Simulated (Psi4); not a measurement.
**CHAuO (Au(CO)H) at DSD-PBEP86/def2-SVPD (core potential, density fitting for correlation)**

Aim: the vertical ionisation energy of CHAuO (Au(CO)H) at DSD-PBEP86/def2-SVPD (core potential, density fitting for correlation), from 2 runs. 

The calculation is run with Psi4 1.11.

3 further runs of the same task are left out: 1 that didn't finish, 2 set aside as unsound or not needed.

## 1. The system as given

CHAuO: 4 atoms, total charge 0, spin state singlet. As SMILES, `[H][Au]<-[C-]#[O+]`. The shape comes from GFN2-xTB, which is rough for such elements, and wasn't checked as a minimum.

Bond lengths: Au1–C2 1.890 Å, C2–O3 1.136 Å, Au1–H4 1.452 Å. Angles: Au1–C2–O3 149.2°, C2–Au1–H4 166.0°.

## 2. A single-point energy at DSD-PBEP86/def2-SVPD (core potential, density fitting for correlation)

File chauo.in:

```
memory 1600 MB

molecule {
  Au
  C 1 1.889885
  O 2 1.136155 1 149.17072
  H 1 1.451616 2 165.99183 3 0.10162
  symmetry c1
}

set {
  basis                def2-SVPD
  reference            rks
  puream               true
  e_convergence        1e-09
  d_convergence        1e-08
  scf_type             pk
  dft_radial_points    99
  dft_spherical_points 590
  num_frozen_docc      2
}

result, w = energy("dsd-pbep86", return_wfn=True)
print_variables()
```

On the command line:

```bash
$ psi4 -i chauo.in -o chauo.out -n 1
```

chauo.out:

```text
[...]
    !!!  WARNING: ECP capability is in beta. Please check occupations closely.  !!!
[...]
  Running in c1 symmetry.
[...]
  Nuclear repulsion =   90.657720272482464
[...]
  Multiplicity = 1
[...]
  Nalpha       = 17
  Nbeta        = 17
[...]
    Number of basis functions: 86
[...]
   @RKS iter   1:  -248.59862227471871   -5.99126e-01   3.75421e-03 ADIIS/DIIS
[...]
   @RKS iter  13:  -248.64714859226626   -1.79057e-12   3.28569e-09 DIIS
[...]
    Orbital Energies [Eh]
    ---------------------
    Doubly Occupied:
       1A    -20.209604     2A    -11.053284     3A     -4.578082
       4A     -2.676528     5A     -2.649042     6A     -2.648691
       7A     -1.423644     8A     -0.782318     9A     -0.695064
      10A     -0.634242    11A     -0.633097    12A     -0.487788
      13A     -0.472134    14A     -0.451701    15A     -0.451482
      16A     -0.445196    17A     -0.344189
[...]
  @RKS Final Energy:  -248.64714859226626
   => Energetics <=
    Nuclear Repulsion Energy =             90.6577202724824645
    One-Electron Energy =                -571.8008258109368853
    Two-Electron Energy =                 240.3108662995111331
    DFT Exchange-Correlation Energy =      -7.8149093533230127
    Empirical Dispersion Energy =           0.0000000000000000
    VV10 Nonlocal Energy =                  0.0000000000000000
    Total Energy =                       -248.6471485922662623
[...]
 Multipole Moments:
 ------------------------------------------------------------------------------------
     Multipole            Electronic (a.u.)      Nuclear  (a.u.)        Total (a.u.)
 ------------------------------------------------------------------------------------
 L = 1.  Multiply by 2.5417464519 to convert [e a0] to [Debye]
 Dipole X            :          0.0012896           -0.0009991            0.0002905
 Dipole Y            :          7.0210461           -6.7177433            0.3033028
 Dipole Z            :        -42.1376373           43.0100035            0.8723661
 Magnitude           :                                                    0.9235883
[...]
```

Run time: 9.3 s. Hardware: 1 thread of Intel Xeon Platinum 8375C at 2.90GHz (Ice Lake), shared host; peak memory 0.82 GiB.

## 3. The doublet cation at the same level

File chauo.xyz:

```xyz
4
CHAuO
Au    -0.191340     0.186600    -0.826540
C     -0.149280     0.119090     1.061670
O      0.303560    -0.306400     2.012850
H      0.037070     0.000710    -2.247970
```

File chauo_ase.py:

```python
import numpy as np
from ase.calculators.psi4 import Psi4
from ase.io import read

mol = read('chauo.xyz')
calc = Psi4(atoms=mol, method='dsd-pbep86', basis='def2-SVPD', memory='1600MB', num_threads=1, charge=1, multiplicity=2, label='psi4-calc', reference='uks')
calc.psi4.set_options({'puream': True, 'e_convergence': 1e-09, 'd_convergence': 1e-08, 'scf_type': 'pk', 'dft_radial_points': 99, 'dft_spherical_points': 590, 'num_frozen_docc': 2, 'maxiter': 200})
mol.calc = calc

print(f'energy: {mol.get_potential_energy():.6f} eV')
```

On the command line:

```bash
$ python chauo_ase.py
```

psi4-calc.dat:

```text
[...]
    !!!  WARNING: ECP capability is in beta. Please check occupations closely.  !!!
[...]
  Running in c1 symmetry.
[...]
  Nuclear repulsion =   90.657718296986118
[...]
  Multiplicity = 2
[...]
  Nalpha       = 17
  Nbeta        = 16
[...]
    Number of basis functions: 86
[...]
   @UKS iter   1:  -248.22146924418558   -2.21950e-01   4.36676e-03 ADIIS/DIIS
[...]
   @UKS iter  20:  -248.29590123667106   -6.42331e-12   5.07566e-09 DIIS
[...]
   @S^2 Observed:                7.575068249E-01
[...]
    Orbital Energies [Eh]
    ---------------------
    Alpha Occupied:
       1A    -20.424794     2A    -11.264919     3A     -4.881218
       4A     -2.985683     5A     -2.952545     6A     -2.952530
       7A     -1.627112     8A     -1.016679     9A     -0.924949
      10A     -0.847596    11A     -0.843500    12A     -0.773888
      13A     -0.762121    14A     -0.756847    15A     -0.756719
      16A     -0.729723    17A     -0.649453
    Alpha Virtual:
      18A     -0.219910    19A     -0.215850    20A     -0.142582
      21A     -0.101137    22A     -0.072621    23A     -0.038964
      24A     -0.027875    25A     -0.001554    26A      0.002873
[...]
  @UKS Final Energy:  -248.29590123667106
   => Energetics <=
    Nuclear Repulsion Energy =             90.6577182969861184
    One-Electron Energy =                -562.9600084807691474
    Two-Electron Energy =                 231.7390957902500190
    DFT Exchange-Correlation Energy =      -7.7327068431380281
    Empirical Dispersion Energy =           0.0000000000000000
    VV10 Nonlocal Energy =                  0.0000000000000000
    Total Energy =                       -248.2959012366710567
[...]
 Multipole Moments:
 ------------------------------------------------------------------------------------
     Multipole            Electronic (a.u.)      Nuclear  (a.u.)        Total (a.u.)
 ------------------------------------------------------------------------------------
 L = 1.  Multiply by 2.5417464519 to convert [e a0] to [Debye]
 Dipole X            :         -6.0210456            5.9306132           -0.0904324
 Dipole Y            :          6.1217267           -6.0440894            0.0776373
 Dipole Z            :        -42.4193536           42.6999408            0.2805873
 Magnitude           :                                                    0.3048521
[...]
```

The script printed:

```text
energy: -6766.030483 eV
```

Run time: 20 s. Hardware: 1 thread of Intel Xeon Platinum 8375C at 2.90GHz (Ice Lake), shared host; peak memory 0.83 GiB.

## 4. Results

At DSD-PBEP86/def2-SVPD (core potential, density fitting for correlation), 2 core orbitals frozen:

| quantity | value |
| --- | --- |
| singlet CHAuO: total energy | -249.02457 Eh |
| singlet CHAuO: HOMO energy (SCF part's orbitals) | -9.37 eV |
| singlet CHAuO: LUMO energy (SCF part's orbitals) | -0.03 eV |
| singlet CHAuO: HOMO–LUMO gap (SCF part's orbitals) | 9.34 eV |
| doublet cation: total energy | -248.64704 Eh |
| doublet cation: HOMO energy (SCF part's orbitals) (highest over α and β) | -17.67 eV |
| doublet cation: LUMO energy (SCF part's orbitals) (lowest over α and β) | -9.83 eV |
| doublet cation: ⟨S²⟩ | 0.758 |
| vertical ionisation energy (to the doublet cation) | 10.273 eV |

In words: The vertical ionisation energy comes to 10.27 eV (237 kcal/mol). The negative HOMO energy of the first species, 9.37 eV, lies 0.91 eV below that difference.
